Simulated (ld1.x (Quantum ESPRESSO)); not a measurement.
# Sm: generating and testing a PAW potential

Task: generate the file, and judge it by its errors in other configurations, its logarithmic derivatives, its ghosts and its cutoff.

Method: ld1.x (Quantum ESPRESSO) 7.5, LDA (PW92), scalar-relativistic.

## (1) Settings

Typed settings, in words:

```json
{
 "element": "samarium (Sm, Z = 62)",
 "type": "PAW",
 "frozen core": "[Kr] 4d10",
 "valence charge": "16",
 "reference configuration": "4f6 5s2 5p6 5d0 6s2 6p0",
 "partial waves": "5s (bound): rcut 1.48, rcutus 1.60 bohr; 6s (bound): rcut 1.48, rcutus 1.60 bohr; 5p (bound): rcut 1.84, rcutus 2.38 bohr; 6p (bound, empty): rcut 1.84, rcutus 2.38 bohr; 5d (bound, empty): rcut 1.60, rcutus 2.10 bohr; 5d channel at 1.65 Ry: rcut 1.60, rcutus 2.10 bohr; 4f (bound): rcut 0.94, rcutus 1.28 bohr; 4f channel at 0.75 Ry: rcut 0.94, rcutus 1.28 bohr",
 "local potential": "all-electron potential smoothed inside 2.22 bohr (lloc = -2)",
 "core correction": "Bessel-smoothed model core inside 0.95 bohr",
 "augmentation charge": "BESSEL, radius 0.82 bohr"
}
```

The outer shells as boxes (Hund's rule for the drawing; the calculation is spin-unpolarised):

```
[Kr] core
4d [↑↓][↑↓][↑↓][↑↓][↑↓]
4f [↑ ][↑ ][↑ ][↑ ][↑ ][↑ ][  ]
5s [↑↓]
5p [↑↓][↑↓][↑↓]
5d [  ][  ][  ][  ][  ]
6s [↑↓]
6p [  ][  ][  ]
```

## (2) The generation run

File Sm.in:

```
 &input
   title='Sm', zed=62., rel=1, dft='PW', iswitch=3,
   config='[Xe] 4f6 5d0 6s2 6p0',
   nld=4, rlderiv=2.60, eminld=-5.0, emaxld=5.0, deld=0.02
 /
 &inputp
   pseudotype=3, lpaw=.true., tm=.true., lloc=-2, rcloc=2.22,
   nlcc=.true., new_core_ps=.true., rcore=0.95,
   which_augfun='BESSEL', rmatch_augfun=0.82,
   file_pseudopw='Sm.UPF', file_wfcaegen='ae.wfc', file_wfcncgen='nc.wfc', file_beta='beta', file_chi='chi', file_wfcusgen='us.wfc'
 /
8
5S  1  0   2.00   0.00  1.48  1.60  0.0
6S  2  0   2.00   0.00  1.48  1.60  0.0
5P  2  1   6.00   0.00  1.84  2.38  0.0
6P  3  1   0.00   0.00  1.84  2.38  0.0
5D  3  2   0.00   0.00  1.60  2.10  0.0
5D  3  2   0.00   1.65  1.60  2.10  0.0
4F  4  3   6.00   0.00  0.94  1.28  0.0
4F  4  3   0.00   0.75  0.94  1.28  0.0
 &test
   configts(1)='4f6 5s2 5p6 5d0 6s2 6p0'
 /
```

Command:

```sh
$ ld1.x < Sm.in > Sm.out
```

What the program wrote to Sm.out (without the banner and most projector matrices):

```text
     Program LD1 v.7.5
     --------------------------- All-electron run ----------------------------

     Sm
     scalar relativistic calculation

     atomic number is 62.00
     dft =PW   lsd =0 sic =0 latt =0  beta=0.20 tr2=1.0E-14
     Exchange-correlation= PW
                           (   1   4   0   0   0   0   0)
     mesh =1259 r(mesh) =  99.27220 a.u. xmin = -7.00 dx = 0.01250
     1 Ry =  13.60569312 eV, c = 137.03599908

     n l     nl                  e(Ry)          e(Ha)          e(eV)
     1 0     1S 1( 2.00)     -3427.6027     -1713.8014    -46634.9109
     2 0     2S 1( 2.00)      -560.1818      -280.0909     -7621.6614
     2 1     2P 1( 6.00)      -499.9238      -249.9619     -6801.8101
     3 0     3S 1( 2.00)      -122.6938       -61.3469     -1669.3342
     3 1     3P 1( 6.00)      -103.8567       -51.9284     -1413.0428
     4 0     4S 1( 2.00)       -24.3427       -12.1714      -331.1996
     4 1     4P 1( 6.00)       -18.1484        -9.0742      -246.9209
     3 2     3D 1(10.00)       -78.2968       -39.1484     -1065.2823
     5 0     5S 1( 2.00)        -3.1893        -1.5947       -43.3931
     5 1     5P 1( 6.00)        -1.7142        -0.8571       -23.3234
     4 2     4D 1(10.00)        -9.4573        -4.7287      -128.6736
     4 3     4F 1( 6.00)        -0.1960        -0.0980        -2.6673
     5 2     5D 1( 0.00)        -0.1347        -0.0674        -1.8328
     6 0     6S 1( 2.00)        -0.2735        -0.1368        -3.7214
     6 1     6P 1( 0.00)        -0.0922        -0.0461        -1.2550

     final scf error:  6.2E-15 reached in  29 iterations

     Etot =  -20839.994721 Ry,  -10419.997361 Ha, -283542.572859 eV

     Ekin =   22272.829290 Ry,   11136.414645 Ha,  303037.280302 eV
     Encl =  -50748.692257 Ry,  -25374.346129 Ha, -690471.133245 eV
     Eh   =    8091.892247 Ry,    4045.946123 Ha,  110095.802692 eV
     Exc  =    -456.024001 Ry,    -228.012000 Ha,   -6204.522608 eV

     normalization and overlap integrals

     s(1S/1S) =  1.000000  <r> =   0.0228  <r2> =    0.0007  r(max) =   0.0144
     s(2S/2S) =  1.000000  <r> =   0.0971  <r2> =    0.0111  r(max) =   0.0819
     s(2P/2P) =  1.000000  <r> =   0.0855  <r2> =    0.0089  r(max) =   0.0662
     s(3S/3S) =  1.000000  <r> =   0.2552  <r2> =    0.0744  r(max) =   0.2341
     s(3P/3P) =  1.000000  <r> =   0.2535  <r2> =    0.0745  r(max) =   0.2283
     s(4S/4S) =  1.000000  <r> =   0.5794  <r2> =    0.3791  r(max) =   0.5408
     s(4P/4P) =  1.000000  <r> =   0.6136  <r2> =    0.4284  r(max) =   0.5615
     s(3D/3D) =  1.000000  <r> =   0.2311  <r2> =    0.0628  r(max) =   0.1869
     s(5S/5S) =  1.000000  <r> =   1.4085  <r2> =    2.2350  r(max) =   1.2654
     s(5P/5P) =  1.000000  <r> =   1.6629  <r2> =    3.1514  r(max) =   1.4339
     s(4D/4D) =  1.000000  <r> =   0.6710  <r2> =    0.5229  r(max) =   0.5903
     s(4F/4F) =  1.000001  <r> =   1.0180  <r2> =    1.4665  r(max) =   0.6129
     s(5D/5D) =  1.000000  <r> =   3.2915  <r2> =   13.5869  r(max) =   2.1932
     s(6S/6S) =  1.000000  <r> =   4.2610  <r2> =   20.6451  r(max) =   3.6160
     s(6P/6P) =  1.000000  <r> =   5.9583  <r2> =   40.7716  r(max) =   4.9425

     ------------------------ End of All-electron run ------------------------

     --------------------- Generating PAW atomic setup --------------------

      Generating local potential from pseudized AE potential:
      Matching radius rcloc =   2.2200
      Enforcing V''(0)=0 (lloc=-2)

      Local pseudo, rcloc= 2.221 Estimated cut-off energy=     6.49 Ry

      Computing core charge for nlcc:

       r > 0.96 : true rho core
      Core charge pseudized with two Bessel functions
      Integrated core pseudo-charge :  22.90
      Wfc-us  5S rcutus= 1.605  Estimated cut-off energy=    19.25 Ry
      Wfc-us  6S rcutus= 1.605  Estimated cut-off energy=    27.46 Ry
      Wfc-us  5P rcutus= 2.394  Estimated cut-off energy=    14.63 Ry
      Wfc-us  6P rcutus= 2.394  Estimated cut-off energy=    26.04 Ry
      Wfc-us  5D rcutus= 2.112  Estimated cut-off energy=    24.74 Ry
      Wfc-us  5D rcutus= 2.112  Estimated cut-off energy=    29.63 Ry
      Wfc-us  4F rcutus= 1.281  Estimated cut-off energy=    95.97 Ry
      Wfc-us  4F rcutus= 1.281  Estimated cut-off energy=   106.39 Ry

     Required augmentation: BESSEL   radius:    0.820000
     Suggested rho cutoff for augmentation: 225.90 Ry

     Estimated PAW energy = -589.389229 Ryd

     The PAW screened D coefficients
     0.85400     0.27828     0.00000     0.00000     0.00000     0.00000
     0.00000     0.00000
     0.27828     0.08269     0.00000     0.00000     0.00000     0.00000
     0.00000     0.00000
     0.00000     0.00000    -0.58457    -0.07080     0.00000     0.00000
     0.00000     0.00000
     0.00000     0.00000    -0.07080    -0.05847     0.00000     0.00000
     0.00000     0.00000
     0.00000     0.00000     0.00000     0.00000    -0.11705    -0.15898
     0.00000     0.00000
     0.00000     0.00000     0.00000     0.00000    -0.15898    -0.20344
     0.00000     0.00000
     0.00000     0.00000     0.00000     0.00000     0.00000     0.00000
    -5.79918    -3.03437
     0.00000     0.00000     0.00000     0.00000     0.00000     0.00000
    -3.03437    -1.62567

     The PAW descreened D coefficients (US)
    -2.22444    -0.60679     0.00000     0.00000     0.00000     0.00000
     0.00000     0.00000
    -0.60679    -0.17342     0.00000     0.00000     0.00000     0.00000
     0.00000     0.00000
     0.00000     0.00000    -0.81667    -0.61700     0.00000     0.00000
     0.00000     0.00000
     0.00000     0.00000    -0.61700    -0.33730     0.00000     0.00000
     0.00000     0.00000
     0.00000     0.00000     0.00000     0.00000    -0.30082    -0.35646
     0.00000     0.00000
     0.00000     0.00000     0.00000     0.00000    -0.35646    -0.41540
     0.00000     0.00000
     0.00000     0.00000     0.00000     0.00000     0.00000     0.00000
    -3.93176    -1.86056
     0.00000     0.00000     0.00000     0.00000     0.00000     0.00000
    -1.86056    -0.88814

     ------------------- End of pseudopotential generation -------------------

     [... the all-electron block is printed once more ...]


     Computing logarithmic derivative in   2.59642
     Computing logarithmic derivative in   2.59642
     Computing the partial wave expansion
     R is outside the sphere for l=    0 j= 0.00
     R is outside the sphere for l=    0 j= 0.00
     R is outside the sphere for l=    1 j= 0.00
     R is outside the sphere for l=    1 j= 0.00
     R is outside the sphere for l=    2 j= 0.00
     R is outside the sphere for l=    2 j= 0.00
     R is outside the sphere for l=    3 j= 0.00
     R is outside the sphere for l=    3 j= 0.00

     ---------------------- Testing the pseudopotential ----------------------

     Sm
     scalar relativistic calculation

     atomic number is 62.00   valence charge is 16.00
     dft = SLA  PW   NOGX NOGC   lsd =0 sic =0 latt =0  beta=0.20 tr2=1.0E-14
     mesh =1259 r(mesh) =  99.27220 xmin = -7.00 dx = 0.01250

     n l     nl             e AE (Ry)        e PS (Ry)    De AE-PS (Ry)
     4 3     4F   1( 6.00)       -0.19604       -0.19608        0.00004
     1 0     5S   1( 2.00)       -3.18934       -3.18938        0.00004
     2 1     5P   1( 6.00)       -1.71424       -1.71428        0.00004
     3 2     5D   1( 0.00)       -0.13471       -0.13474        0.00003
     2 0     6S   1( 2.00)       -0.27352       -0.27354        0.00002
     3 1     6P   1( 0.00)       -0.09224       -0.09226        0.00002

     eps = 8.2E-16  iter = 13

     Etot =  -20839.994721 Ry,  -10419.997361 Ha, -283542.572859 eV
     Etotps =  -589.389229 Ry,    -294.694615 Ha,   -8019.048981 eV

     Ekin =     317.245553 Ry,     158.622776 Ha,    4316.345636 eV
     Encl =    -599.632513 Ry,    -299.816257 Ha,   -8158.415964 eV
     Ehrt =     149.021683 Ry,      74.510841 Ha,    2027.543283 eV
     Ecxc =    -456.023951 Ry,    -228.011976 Ha,   -6204.521936 eV
     (Ecc =     -72.710826 Ry,     -36.355413 Ha,    -989.281184 eV)

     ---------------------- End of pseudopotential test ----------------------
```

Run time: 1.6 s. Hardware: 1 thread of Neoverse-V2, shared host. (Generation and the later configuration tests together.)

All-electron and pseudo partial waves u(r) = r·R(r), from the program's wave files:

```
r (bohr)    5d AE   5d PS    6p AE    6p PS
   0.119   0.1395  0.0008  -0.0290  -0.0086
   0.238   0.0550  0.0062  -0.0475  -0.0332
   0.357  -0.1360  0.0203   0.0615  -0.0707
   0.476  -0.2261  0.0454   0.1070  -0.1163
   0.595  -0.2042  0.0825   0.0743  -0.1643
   0.714  -0.1167  0.1306   0.0051  -0.2088
   0.833  -0.0038  0.1873  -0.0673  -0.2448
   0.952   0.1107  0.2486  -0.1256  -0.2683
   1.071   0.2148  0.3106  -0.1641  -0.2774
   1.190   0.3039  0.3692  -0.1829  -0.2716
   1.309   0.3770  0.4211  -0.1846  -0.2523
   1.428   0.4350  0.4643  -0.1726  -0.2221
   1.547   0.4796  0.4983  -0.1504  -0.1843
   1.666   0.5128  0.5235  -0.1210  -0.1419
   1.785   0.5364  0.5414  -0.0866  -0.0980
   1.904   0.5521  0.5536  -0.0494  -0.0545
   2.023   0.5614  0.5615  -0.0108  -0.0124
   2.142   0.5655  0.5655   0.0281   0.0278
   2.261   0.5654  0.5654   0.0665   0.0665
   2.380   0.5621  0.5621   0.1037   0.1037
   2.499   0.5562  0.5562   0.1393   0.1393
   2.618   0.5483  0.5483   0.1731   0.1731
   2.737   0.5389  0.5389   0.2050   0.2050
   2.856   0.5283  0.5283   0.2347   0.2347
   2.975   0.5169  0.5169   0.2622   0.2622
   3.094   0.5049  0.5049   0.2877   0.2877
```

## (3) Configuration tests

File Sm.test.in:

```
 &input
   title='Sm', zed=62., rel=1, dft='PW', iswitch=2,
   config='[Xe] 4f6 5d0 6s2 6p0'
 /
 &test
   file_pseudo='Sm.UPF', nconf=10,
   configts(1)='4f6 5s2 5p6 5d0 6s2 6p0',
   configts(2)='4f6 5s2 5p6 5d0 6s1 6p0',
   configts(3)='4f6 5s2 5p6 5d0 6s0 6p0',
   configts(4)='4f5 5s2 5p6 5d0 6s0 6p0',
   configts(5)='4f6 5s2 5p6 5d0.5 6s1.5 6p0',
   configts(6)='4f6 5s1 5p6 5d0 6s2 6p0',
   configts(7)='4f6 5s2 5p6 5d0 6s0 6p2',
   configts(8)='4f6 5s2 5p6 5d0 6s1.5 6p0',
   configts(9)='4f6 5s2 5p6 5d0 6s2 6p0', lsdts(9)=1,
   configts(10)='4f6 5s2 5p6 5d0 6s1 6p0', lsdts(10)=1
 /
```

Command:

```sh
$ ld1.x < Sm.test.in > Sm.test.out
```

Sm.test.out, the pseudopotential blocks:

```text
     ---------------------- Testing the pseudopotential ----------------------

     Sm
     scalar relativistic calculation

     atomic number is 62.00   valence charge is 16.00
     dft =SLA  PW   NOGX NOGC   lsd =0 sic =0 latt =0  beta=0.20 tr2=1.0E-14
     mesh =1259 r(mesh) =  99.27220 xmin = -7.00 dx = 0.01250

     n l     nl             e AE (Ry)        e PS (Ry)    De AE-PS (Ry)
     4 3     4F   1( 6.00)       -0.19604       -0.19608        0.00004
     1 0     5S   1( 2.00)       -3.18934       -3.18938        0.00004
     2 1     5P   1( 6.00)       -1.71424       -1.71428        0.00004
     3 2     5D   1( 0.00)       -0.13471       -0.13474        0.00003
     2 0     6S   1( 2.00)       -0.27352       -0.27354        0.00002
     3 1     6P   1( 0.00)       -0.09224       -0.09226        0.00002

     eps = 8.3E-16  iter = 13

     Etot =  -20839.994721 Ry,  -10419.997360 Ha, -283542.572858 eV
     Etotps =  -589.389229 Ry,    -294.694615 Ha,   -8019.048981 eV

     Ekin =     317.245553 Ry,     158.622776 Ha,    4316.345636 eV
     Encl =    -599.632513 Ry,    -299.816257 Ha,   -8158.415964 eV
     Ehrt =     149.021683 Ry,      74.510841 Ha,    2027.543283 eV
     Ecxc =    -456.023951 Ry,    -228.011976 Ha,   -6204.521936 eV
     (Ecc =     -72.710826 Ry,     -36.355413 Ha,    -989.281184 eV)

     ---------------------- End of pseudopotential test ----------------------

     ---------------------- Testing the pseudopotential ----------------------

     Sm
     scalar relativistic calculation

     atomic number is 62.00   valence charge is 16.00
     dft =SLA  PW   NOGX NOGC   lsd =0 sic =0 latt =0  beta=0.20 tr2=1.0E-14
     mesh =1259 r(mesh) =  99.27220 xmin = -7.00 dx = 0.01250

     n l     nl             e AE (Ry)        e PS (Ry)    De AE-PS (Ry)
     4 3     4F   1( 6.00)       -0.64991       -0.65159        0.00168
     1 0     5S   1( 2.00)       -3.64799       -3.64718       -0.00081
     2 1     5P   1( 6.00)       -2.17118       -2.17137        0.00020
     3 2     5D   1( 0.00)       -0.54655       -0.54654       -0.00001
     2 0     6S   1( 1.00)       -0.63774       -0.63763       -0.00011
     3 1     6P   1( 0.00)       -0.40041       -0.40016       -0.00025

     eps = 9.7E-15  iter = 16

     Etot =  -20839.543001 Ry,  -10419.771500 Ha, -283536.426893 eV
     Etotps =  -588.937381 Ry,    -294.468690 Ha,   -8012.901269 eV
     dEtot_ae =       0.451720 Ry
     dEtot_ps =       0.451849 Ry,   Delta E=      -0.000128 Ry

     Ekin =     316.818514 Ry,     158.409257 Ha,    4310.535478 eV
     Encl =    -592.020548 Ry,    -296.010274 Ha,   -8054.849896 eV
     Ehrt =     141.996819 Ry,      70.998409 Ha,    1931.965142 eV
     Ecxc =    -455.732166 Ry,    -227.866083 Ha,   -6200.551993 eV
     (Ecc =     -72.710826 Ry,     -36.355413 Ha,    -989.281184 eV)

     ---------------------- End of pseudopotential test ----------------------

     ---------------------- Testing the pseudopotential ----------------------

     Sm
     scalar relativistic calculation

     atomic number is 62.00   valence charge is 16.00
     dft =SLA  PW   NOGX NOGC   lsd =0 sic =0 latt =0  beta=0.20 tr2=1.0E-14
     mesh =1259 r(mesh) =  99.27220 xmin = -7.00 dx = 0.01250

     n l     nl             e AE (Ry)        e PS (Ry)    De AE-PS (Ry)
     4 3     4F   1( 6.00)       -1.17610       -1.18005        0.00395
     1 0     5S   1( 2.00)       -4.18038       -4.17877       -0.00161
     2 1     5P   1( 6.00)       -2.69903       -2.69958        0.00055
     3 2     5D   1( 0.00)       -1.01256       -1.01254       -0.00002
     2 0     6S   1( 0.00)       -1.01339       -1.01301       -0.00037
     3 1     6P   1( 0.00)       -0.71104       -0.70997       -0.00107

     eps = 2.9E-15  iter = 19

     Etot =  -20838.713284 Ry,  -10419.356642 Ha, -283525.138017 eV
     Etotps =  -588.107591 Ry,    -294.053795 Ha,   -8001.611405 eV
     dEtot_ae =       1.281437 Ry
     dEtot_ps =       1.281638 Ry,   Delta E=      -0.000201 Ry

     Ekin =     316.007932 Ry,     158.003966 Ha,    4299.506953 eV
     Encl =    -582.989461 Ry,    -291.494731 Ha,   -7931.975703 eV
     Ehrt =     134.306859 Ry,      67.153430 Ha,    1827.337910 eV
     Ecxc =    -455.432921 Ry,    -227.716461 Ha,   -6196.480566 eV
     (Ecc =     -72.710826 Ry,     -36.355413 Ha,    -989.281184 eV)

     ---------------------- End of pseudopotential test ----------------------
```

7 tests gave no usable energy difference (4f5 5s2 5p6 5d0 6s0 6p0; 4f6 5s2 5p6 5d0.5 6s1.5 6p0; 4f6 5s1 5p6 5d0 6s2 6p0; 4f6 5s2 5p6 5d0 6s0 6p2; others); the test run stopped with "negative rho".

Energies count from the reference configuration 4f6 5s2 5p6 5d0 6s2 6p0; the error is all-electron less pseudo.

| valence configuration | charge | ΔE all-electron (eV) | error AE − PS (meV) |
| --- | --- | --- | --- |
| 4f6 5s2 5p6 5d0 6s1 6p0 | +1 | 6.146 | -1.7 |
| 4f6 5s2 5p6 5d0 6s0 6p0 | +2 | 17.435 | -2.7 |

## (4) Logarithmic derivatives

Taken from the files of the generation run. The phase is arctan(r·u′/u) with u = r·R, unwrapped, with energies in Ry. A pole is an energy at which the radial function vanishes at the test radius. The pseudo phase is shifted by a multiple of π to meet the all-electron one at the reference energy. Levels narrower than the energy grid can be missing from the poles. The last column is the largest difference on the grid between −1 and +1 Ry.

```tsv
channel	radius (bohr)	reference (Ry)	poles AE	poles PS	window around the reference with phases within 0.05 rad (Ry)	largest difference near zero (rad)
s	2.60	-0.27	-3.00, 4.60	-3.00, 4.57	the whole range	0.001
p	2.60	-0.09	-1.27	-1.27	below 1.8	0.003
d	2.60	-0.13	1.31	1.31	the whole range	0.000
f	2.60	-0.20	-0.11, 4.60	-0.11, 4.70	the whole range	0.000
```

Phases (rad) along the scan:

| E (Ry) | p AE | p PS | s AE | s PS |
| --- | --- | --- | --- | --- |
| -5.00 | 1.371 | 1.371 | 1.352 | 1.352 |
| -4.48 | 1.353 | 1.353 | 1.320 | 1.320 |
| -3.96 | 1.329 | 1.328 | 1.250 | 1.250 |
| -3.44 | 1.291 | 1.291 | 0.667 | 0.667 |
| -2.92 | 1.222 | 1.221 | -1.612 | -1.612 |
| -2.40 | 1.017 | 1.016 | -1.735 | -1.735 |
| -1.88 | -0.696 | -0.697 | -1.796 | -1.796 |
| -1.36 | -1.533 | -1.533 | -1.854 | -1.854 |
| -0.84 | -1.677 | -1.678 | -1.930 | -1.930 |
| -0.32 | -1.758 | -1.758 | -2.054 | -2.054 |
| 0.20 | -1.834 | -1.834 | -2.307 | -2.307 |
| 0.72 | -1.933 | -1.934 | -2.943 | -2.943 |
| 1.24 | -2.106 | -2.113 | -3.855 | -3.856 |
| 1.76 | -2.509 | -2.552 | -4.286 | -4.286 |
| 2.28 | -3.433 | -3.563 | -4.466 | -4.467 |
| 2.80 | -4.124 | -4.212 | -4.562 | -4.563 |
| 3.32 | -4.388 | -4.450 | -4.622 | -4.623 |
| 3.84 | -4.512 | -4.566 | -4.665 | -4.666 |
| 4.36 | -4.584 | -4.638 | -4.699 | -4.700 |
| 4.88 | -4.632 | -4.692 | -4.727 | -4.729 |

## (5) Plane-wave convergence, by spherical Bessel functions

A separate test, outside the generator: the pseudo-atom's Hamiltonian at the reference potential is diagonalised in spherical Bessel functions j_l(qr) that vanish at 20 bohr, with q² up to the cutoff.

All-electron valence levels (Ry): 5s -3.1893, 6s -0.2735, 5p -1.7142, 6p -0.0922, 5d -0.1347, 4f -0.1960. The lowest levels of each channel (Ry) by cutoff; the last column sums, over occupied levels, occupation times the distance from the level at 400 Ry. A positive value at high cutoff is not a bound level.

```csv
cutoff (Ry),s #1,s #2,p #1,p #2,d #1,f #1,Σ f·Δε (mRy)
8,-3.1736,-0.2725,-1.6828,-0.0824,-0.0954,0.0939,1963.2
21,-3.1888,-0.2735,-1.7141,-0.0921,-0.1346,0.0939,1742.5
45,-3.1893,-0.2736,-1.7143,-0.0922,-0.1348,0.0931,1735.4
70,-3.1894,-0.2736,-1.7143,-0.0922,-0.1348,-0.1796,99.3
100,-3.1894,-0.2736,-1.7143,-0.0922,-0.1348,-0.1945,9.5
120,-3.1894,-0.2736,-1.7143,-0.0922,-0.1348,-0.1956,3.2
180,-3.1894,-0.2736,-1.7143,-0.0922,-0.1348,-0.1960,0.6
230,-3.1894,-0.2736,-1.7143,-0.0922,-0.1348,-0.1961,0.2
400,-3.1894,-0.2736,-1.7143,-0.0922,-0.1348,-0.1961,0.0
```

The sum stays within 10 mRy from 100 Ry and within 1 mRy from 180 Ry. The sum leaves out empty levels, which can need more. Ghost test: no level below the all-electron spectrum of its channel (s, p, d, f tested).

## (6) Results

```
                                                quantity                                                     value
               cutoffs for 10 and 1 mRy, occupied levels                                         100 Ry and 180 Ry
                                            bound ghosts                                                none found
                            largest test error (AE − PS)  -2.7 meV, for 4f6 5s2 5p6 5d0 6s0 6p0 (7 tests unsolved)
largest phase difference near zero energy, channels read                                                 0.003 rad
         lowest eigenvalue of the overlap (Bessel basis)                                                 0.158 (p)
```

**Reading.** By total energies transferability is very good where solved: the largest error is 2.7 meV on 17.4 eV, for 4f6 5s2 5p6 5d0 6s0 6p0. The test run broke off, so later configurations gave nothing; the verdict rests on few tests. It counts as hard, with 100 Ry needed at the looser tolerance. The slowest occupied level is 4f: taken alone it needs 120 Ry to come within 1 mRy, against 18 Ry for 5s. The Bessel-basis test finds no level below the valence levels. Near zero energy the phases of the channels with partial waves agree within 0.003 rad. These are tests on the free atom; a crystal test is still owed.
